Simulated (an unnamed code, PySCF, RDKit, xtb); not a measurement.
# Which structure has the formula CH6SeSi?, part 2 of 2

Task: start from the formula CH6SeSi, draw up candidate structures, narrow them down in stages, and characterise the one that lies lowest at 298.15 K.

xtb, the unnamed code and PySCF; isolated molecules. Earlier steps stand in the parts before.

## 12. Density, orbitals and dipole (PBE0/def2-TZVPD)

Contents of input.yaml:

```yaml
basis:
  gaussian: {orbitals: def2-TZVPD}
crystal:
  periodic: [false, false, false]
  atoms:
    - {symbol: C, position_ang: [1.125830, 0.248850, 1.609314]}
    - {symbol: Se, position_ang: [0.791168, 0.046787, -1.737089]}
    - {symbol: Si, position_ang: [0.155231, -0.747168, 0.336149]}
    - {symbol: H, position_ang: [0.863997, -0.086752, 2.633379]}
    - {symbol: H, position_ang: [0.891557, 1.328879, 1.527494]}
    - {symbol: H, position_ang: [2.216624, 0.113574, 1.468152]}
    - {symbol: H, position_ang: [0.465425, -2.216278, 0.454407]}
    - {symbol: H, position_ang: [-1.327458, -0.571173, 0.533872]}
    - {symbol: H, position_ang: [-0.107693, -0.891875, -2.456336]}
magnetization: {spin_polarized: false}
hamiltonian: {xc: {name: PBE0}}
output: {forces: true, orbitals: {seedname: orbitals}}
```

Launch:

```console
$ dft run input.yaml --threads 2 --pin off --max-ram 4350MiB --events-out events.jsonl --progress --plain --runs-dir runs
```

Standard output (excerpt; [...] marks lines left out):

```text
Warning: RAYON_NUM_THREADS=2 ignored (pool sized by the plan → 2); use --threads N
Functional definition: PBE0
  name "PBE0"
[...]
1229 factors; their error is unknown
[...]
mean field -74351.28231413 eV, -2732.3592279350 hartree, gradient 3.4e-5 eV, S^2 0.000000; 0 other end points of the search recorded, 0 dependent functions left out
[...]
reference -74351.28235684 eV, -2732.3592295045 hartree; 30, 30 occupied and 161, 161 virtual orbitals, 1229 factors
Total energy: -74351.28235684 eV, -2732.3592295045 hartree
Atom 0 at     1.125830     0.248850     1.609314 Å, force     0.090304     0.092237     0.120349 eV/Å
Atom 1 at     0.791168     0.046787    -1.737089 Å, force    -0.310376    -0.340616     0.082105 eV/Å
Atom 2 at     0.155231    -0.747168     0.336149 Å, force     0.017557     0.012308     0.142174 eV/Å
Atom 3 at     0.863997    -0.086752     2.633379 Å, force     0.123375     0.158229    -0.481018 eV/Å
Atom 4 at     0.891557     1.328879     1.527494 Å, force     0.111995    -0.512142     0.040566 eV/Å
Atom 5 at     2.216624     0.113574     1.468152 Å, force    -0.517225     0.064983     0.068581 eV/Å
Atom 6 at     0.465425    -2.216278     0.454407 Å, force    -0.058780     0.328626    -0.057710 eV/Å
Atom 7 at    -1.327458    -0.571173     0.533872 Å, force     0.329133    -0.027379    -0.074760 eV/Å
Atom 8 at    -0.107693    -0.891875    -2.456336 Å, force     0.214016     0.223753     0.159713 eV/Å
Dipole moment:    -0.032874    -0.046663     0.232352 e Å
```

Wall time 2 s (2 threads of AMD EPYC 9R45 (Zen 5), shared host); peak memory 0.5 GiB.

## 13. Frequencies after a tight-binding relaxation (GFN2-xTB)

Contents of start.xyz:

```xyz
9
c060a
C      1.125830     0.248850     1.609314
Se     0.791168     0.046787    -1.737089
Si     0.155231    -0.747168     0.336149
H      0.863997    -0.086752     2.633379
H      0.891557     1.328879     1.527494
H      2.216624     0.113574     1.468152
H      0.465425    -2.216278     0.454407
H     -1.327458    -0.571173     0.533872
H     -0.107693    -0.891875    -2.456336
```

Launch:

```console
$ xtb start.xyz --gfn 2 --ohess tight
```

Standard output (excerpt; [...] marks lines left out):

```text
* xtb version 6.7.1
[...]
          :  # basis functions                  30          :
[...]
          :  # electrons                        20          :
[...]
          :  Hamiltonian                  GFN2-xTB          :
[...]
          :  net charge                          0          :
          :  unpaired electrons                  0          :
[...]
   *** convergence criteria satisfied after 13 iterations ***
[...]
   *** GEOMETRY OPTIMIZATION CONVERGED AFTER 7 ITERATIONS ***
[...]
   *** convergence criteria satisfied after 3 iterations ***
[...]
         ::                     SUMMARY                     ::
         :::::::::::::::::::::::::::::::::::::::::::::::::::::
         :: total energy             -10.120528957928 Eh    ::
         :: gradient norm              0.000081583095 Eh/a0 ::
         :: HOMO-LUMO gap              4.415314244780 eV    ::
         ::.................................................::
         :: SCC energy               -10.215814756396 Eh    ::
         :: -> isotropic ES            0.020926411856 Eh    ::
         :: -> anisotropic ES          0.001880778028 Eh    ::
         :: -> anisotropic XC          0.003228154004 Eh    ::
         :: -> dispersion             -0.004853249357 Eh    ::
         :: repulsion energy           0.095285798468 Eh    ::
         :: add. restraining           0.000000000000 Eh    ::
         :: total charge               0.000000000000 e     ::
         :::::::::::::::::::::::::::::::::::::::::::::::::::::
[...]
        10        2.0000           -0.3782631             -10.2931 (HOMO)
        11                         -0.2160035              -5.8778 (LUMO)
[...]
molecular dipole:
                 x           y           z       tot (Debye)
 q only:       -0.527      -0.612       0.795
   full:       -0.434      -0.521       1.000       3.071
molecular quadrupole (traceless):
[...]
          | TOTAL ENERGY              -10.120528957930 Eh   |
          | TOTAL ENTHALPY            -10.053557149974 Eh   |
          | TOTAL FREE ENERGY         -10.091567996303 Eh   |
          | GRADIENT NORM               0.000081556585 Eh/α |
[...]
```

## 14. Electronic excitations (TD-PBE0/def2-SVPD)

An in-house driver calls PySCF's response routines at TD-PBE0/def2-SVPD; it has no typed input.

Standard output:

```text
coarse grid: 33760 points
cycle   1  E = -2731.8997955577  dE = -9.849e-01  |g| = 3.036e-01  |ddm| = 3.226e+00
cycle   2  E = -2731.8950032575  dE =  4.792e-03  |g| = 3.176e-01  |ddm| = 7.748e-01
cycle   3  E = -2731.9247438846  dE = -2.974e-02  |g| = 4.112e-02  |ddm| = 4.146e-01
cycle   4  E = -2731.9250783232  dE = -3.344e-04  |g| = 4.564e-03  |ddm| = 4.997e-02
cycle   5  E = -2731.9250810965  dE = -2.773e-06  |g| = 1.932e-03  |ddm| = 1.151e-02
final grid: 68440 points
cycle   6  E = -2731.9250598237  dE =  2.567e-07  |g| = 2.166e-03  |ddm| = 7.270e-03
cycle   7  E = -2731.9250592689  dE =  5.548e-07  |g| = 2.521e-03  |ddm| = 7.864e-03
cycle   8  E = -2731.9250616144  dE = -2.346e-06  |g| = 1.648e-04  |ddm| = 4.215e-03
cycle   9  E = -2731.9250616184  dE = -3.920e-09  |g| = 1.371e-05  |ddm| = 1.941e-04
cycle  10  E = -2731.9250616184  dE = -4.593e-11  |g| = 3.408e-06  |ddm| = 2.399e-05
converged SCF energy = -2731.9250616184

Static polarisability (au): isotropic 71.605, principal 62.088 67.654 85.075

Singlet excitations
state   eV       nm        f      main configurations
  1   5.1595    240.3   0.00004   H->L 0.95
  2   5.5636    222.8   0.03865   H->L+1 0.98
  3   6.3088    196.5   0.00623   H->L+2 0.93
  4   6.9596    178.1   0.00070   H->L+3 0.97
  5   7.0417    176.1   0.02991   H->L+4 0.73, H-1->L 0.18
  6   7.1395    173.7   0.00980   H->L+5 0.86, H->L+6 0.11
  7   7.3453    168.8   0.03345   H-1->L 0.50, H->L+4 0.22, H-1->L+1 0.16
  8   7.4487    166.5   0.00992   H->L+6 0.84, H->L+5 0.11

Triplet excitations (Tamm-Dancoff, eV): 4.7479 5.1596 6.1562
```

The roots found:

```tsv
excited state	energy (eV)	strength
1	5.160	0.0000
2	5.564	0.0386
3	6.309	0.0062
4	6.960	0.0007
5	7.042	0.0299
6	7.139	0.0098
7	7.345	0.0335
8	7.449	0.0099
```

## 15. NMR shieldings (GIAO PBE0/pcSseg-1)

An in-house driver calls PySCF's response routines at GIAO PBE0/pcSseg-1; it has no typed input.

Standard output:

```text
coarse grid: 33760 points
cycle   1  E = -2732.0272424239  dE = -1.090e+00  |g| = 7.011e-01  |ddm| = 2.648e+00
cycle   2  E = -2732.0276211656  dE = -3.787e-04  |g| = 4.468e-01  |ddm| = 5.601e-01
cycle   3  E = -2732.0565627765  dE = -2.894e-02  |g| = 1.253e-01  |ddm| = 3.827e-01
cycle   4  E = -2732.0606058843  dE = -4.043e-03  |g| = 2.444e-02  |ddm| = 1.121e-01
cycle   5  E = -2732.0607005755  dE = -9.469e-05  |g| = 2.690e-03  |ddm| = 1.680e-02
cycle   6  E = -2732.0607025030  dE = -1.928e-06  |g| = 7.816e-04  |ddm| = 4.201e-03
final grid: 68440 points
cycle   7  E = -2732.0606971002  dE =  1.175e-08  |g| = 8.078e-04  |ddm| = 1.904e-03
cycle   8  E = -2732.0606970550  dE =  4.519e-08  |g| = 8.976e-04  |ddm| = 2.105e-03
cycle   9  E = -2732.0606973115  dE = -2.564e-07  |g| = 5.864e-05  |ddm| = 1.136e-03
cycle  10  E = -2732.0606973121  dE = -6.075e-10  |g| = 6.247e-06  |ddm| = 6.587e-05
converged SCF energy = -2732.0606973121

GIAO shielding tensors (ppm)
atom      isotropic    diamagn.    paramagn.     s11        s22        s33       span
  0 C      187.281     253.316     -66.035    183.806    184.054    193.984     10.178
  1 Se    2204.084    3001.494    -797.410   1894.518   2054.221   2663.512    768.994
  2 Si     372.488     878.667    -506.179    347.622    352.071    417.772     70.150
  3 H       30.539      28.338       2.201     25.877     26.982     38.759     12.882
  4 H       30.473      30.209       0.264     25.727     28.808     36.884     11.157
  5 H       30.473      28.825       1.648     25.727     28.810     36.882     11.155
  6 H       26.143      28.017      -1.875     22.016     24.444     31.968      9.952
  7 H       26.143      28.598      -2.455     22.018     24.444     31.968      9.950
  8 H       30.679      29.052       1.627     20.823     25.295     45.919     25.096
```

Isotropic shieldings, averaged over atoms that the bond graph makes equivalent (absolute, not shifts; non-relativistic, which misses 10 ppm and more beside bromine and heavier atoms):

```tsv
atoms	shielding (ppm)
C1	187.3
Se2	2204.1
Si3	372.5
H4, H5, H6	30.50
H7, H8	26.14
H9	30.68
```

## 16. The cation at the same geometry (PBE0/def2-TZVPD)

Edit input.yaml of step 12 so:

```diff
@@ -1,3 +1 @@
-basis:
-  gaussian: {orbitals: def2-TZVPD}
 crystal:
@@ -14,4 +12,10 @@
     - {symbol: H, position_ang: [-0.107693, -0.891875, -2.456336]}
-magnetization: {spin_polarized: false}
-hamiltonian: {xc: {name: PBE0}}
-output: {forces: true, orbitals: {seedname: orbitals}}
+basis:
+  gaussian:
+    orbitals: def2-TZVPD
+total_charge: 1
+magnetization:
+  spin_polarized: true
+  initial_magnetization: 1
+hamiltonian:
+  xc: {name: PBE0}
```

Launch:

```console
$ dft run input.yaml --threads 2 --pin off --max-ram 4350MiB --events-out events.jsonl --progress --plain --runs-dir runs
```

Standard output:

```text
Warning: RAYON_NUM_THREADS=2 ignored (pool sized by the plan → 2); use --threads N
Functional definition: PBE0
  name "PBE0"
  parameter a = 0.25
  parameter kappa = 0.804
  parameter beta = 0.06672455060314922
  exchange = (1 - a)*pbe_x(kappa = kappa, mu = beta*pi^2/3) + a*exact_x
  correlation = pbe_c(beta = beta)
1229 factors; their error is unknown
mean field evaluation 1: about -74332.1079 eV, gradient 4.5e1 eV
mean field evaluation 2: about -74314.5854 eV, gradient 6.1e1 eV
mean field evaluation 4: about -74341.7401 eV, gradient 6.1e0 eV
mean field evaluation 8: about -74341.9033 eV, gradient 1.2e-1 eV
mean field evaluation 16: about -74342.1845 eV, gradient 4.0e-4 eV
mean field -74342.18450278 eV, -2732.0248895346 hartree, gradient 3.9e-5 eV, S^2 0.755226; 0 other end points of the search recorded, 0 dependent functions left out
reference -74342.18453609 eV, -2732.0248907586 hartree; 30, 29 occupied and 161, 162 virtual orbitals, 1229 factors
Total energy: -74342.18453609 eV, -2732.0248907586 hartree
```

Run time: 3 s. Hardware: 2 threads of AMD EPYC 9R45 (Zen 5), shared host; peak memory 0.62 GiB.

Difference from the parent: 9.10 eV.

## 17. The anion at the same geometry (PBE0/def2-TZVPD)

Edit input.yaml of step 16 so:

```diff
@@ -13,9 +13,6 @@
 basis:
-  gaussian:
-    orbitals: def2-TZVPD
-total_charge: 1
-magnetization:
-  spin_polarized: true
-  initial_magnetization: 1
-hamiltonian:
-  xc: {name: PBE0}
+  gaussian: {orbitals: def2-TZVPD}
+total_charge: -1
+magnetization: {spin_polarized: true, initial_magnetization: 1}
+hamiltonian: {xc: pbe0}
+scf: {lower_state_search: "off"}
```

Launch:

```console
$ dft run input.yaml --threads 2 --pin off --max-ram 4350MiB --events-out events.jsonl --progress --plain --runs-dir runs
```

Standard output (excerpt; [...] marks lines left out):

```text
Warning: RAYON_NUM_THREADS=2 ignored (pool sized by the plan → 2); use --threads N
Functional definition: PBE0
  name "PBE0"
[...]
1229 factors; their error is unknown
[...]
mean field -74350.44817385 eV, -2732.3285738450 hartree, gradient 4.2e-6 eV, S^2 0.750563; 0 other end points of the search recorded, 0 dependent functions left out
reference -74350.44822237 eV, -2732.3285756284 hartree; 31, 30 occupied and 160, 161 virtual orbitals, 1229 factors
Total energy: -74350.44822237 eV, -2732.3285756284 hartree
Checks for a lower state left out: stability, starts, cluster_reference, orbital_swaps, neighbouring_geometries, increment
```

Run time: 3.6 s. Hardware: 2 threads of AMD EPYC 9R45 (Zen 5), shared host; peak memory 0.62 GiB.

Parent less the species with the added electron: -0.83 eV. The extra electron isn't bound at this geometry, so the number measures the basis, not the molecule.

## 18. The triplet at the same geometry (PBE0/def2-TZVPD)

Edit input.yaml of step 17 so:

```diff
@@ -14,5 +14,3 @@
   gaussian: {orbitals: def2-TZVPD}
-total_charge: -1
-magnetization: {spin_polarized: true, initial_magnetization: 1}
-hamiltonian: {xc: pbe0}
-scf: {lower_state_search: "off"}
+magnetization: {spin_polarized: true, initial_magnetization: 2}
+hamiltonian: {xc: {name: PBE0}}
```

Launch:

```console
$ dft run input.yaml --threads 2 --pin off --max-ram 4350MiB --events-out events.jsonl --progress --plain --runs-dir runs
```

Standard output:

```text
Warning: RAYON_NUM_THREADS=2 ignored (pool sized by the plan → 2); use --threads N
Functional definition: PBE0
  name "PBE0"
  parameter a = 0.25
  parameter kappa = 0.804
  parameter beta = 0.06672455060314922
  exchange = (1 - a)*pbe_x(kappa = kappa, mu = beta*pi^2/3) + a*exact_x
  correlation = pbe_c(beta = beta)
1229 factors; their error is unknown
mean field evaluation 1: about -74339.0949 eV, gradient 3.6e1 eV
mean field evaluation 2: about -74319.0334 eV, gradient 5.9e1 eV
mean field evaluation 4: about -74345.9848 eV, gradient 5.4e0 eV
mean field evaluation 8: about -74346.2114 eV, gradient 2.7e-1 eV
mean field evaluation 16: about -74346.5019 eV, gradient 2.5e-3 eV
mean field evaluation 32: about -74346.3657 eV, gradient 5.7e-1 eV
mean field -74346.50190901 eV, -2732.1835512871 hartree, gradient 1.3e-5 eV, S^2 2.006389; 5 other end points of the search recorded, 0 dependent functions left out
reference -74346.50196419 eV, -2732.1835533151 hartree; 31, 29 occupied and 160, 162 virtual orbitals, 1229 factors
Total energy: -74346.50196419 eV, -2732.1835533151 hartree
```

Run time: 5.4 s. Hardware: 2 threads of AMD EPYC 9R45 (Zen 5), shared host; peak memory 0.64 GiB.

It lies 4.78 eV above the singlet.

## 19. Summary of results

The summary covers parts 1 to 2.

| quantity | value |
| --- | --- |
| lowest structure found | C[SiH2][SeH], singlet, Cs |
| next finalist | C[Se][SiH3], singlet, 11.5 kcal/mol higher in G |
| share at equilibrium, among the finalists | 100.0 % |
| funnel | 10 starts, 10 minima at GFN2-xTB, 8 screening runs, 3 relaxed, 3 ranked |
| harmonic wavenumbers, lowest and highest (PBE-D3(BJ)/def2-SVP) | 121 and 3090 cm⁻¹ |
| rotational constants, same geometry | 0.4458, 0.07982, 0.07031 cm⁻¹ |
| dipole moment (PBE0/def2-TZVPD) | 1.15 D |
| HOMO energy (PBE0/def2-TZVPD) | -6.94 eV |
| LUMO energy (PBE0/def2-TZVPD) | -0.32 eV |
| HOMO–LUMO gap (PBE0/def2-TZVPD) | 6.62 eV |
| lowest excitation (TD-PBE0/def2-SVPD) | 5.16 eV (f = 0.000) |
| strongest of the states computed, same level | 5.56 eV (f = 0.039) |
| lowest triplet excitation, same level, Tamm-Dancoff | 4.75 eV |
| vertical ionisation energy | 9.10 eV |
| vertical electron affinity | -0.83 eV (unbound: the value depends on the basis) |
| vertical triplet less singlet | +4.78 eV |

In words: The search ends on `C[SiH2][SeH]`. Among the finalists first place is clear (11.5 kcal/mol); structures outside the list aren't covered. HF/STO-3G, r2SCAN-D4/def2-SVP, PBE-D3(BJ)/def2-SVP, HF/def2-TZVP and MP2/def2-TZVP already put its bonding pattern lowest among the structures in one piece; GFN2-xTB favours the singlet C[Se][SiH3]. Lowest found is not proven lowest: the search is finite, and each finalist counts with one conformer. Patterns outside the rules of the enumeration were met only by chance.
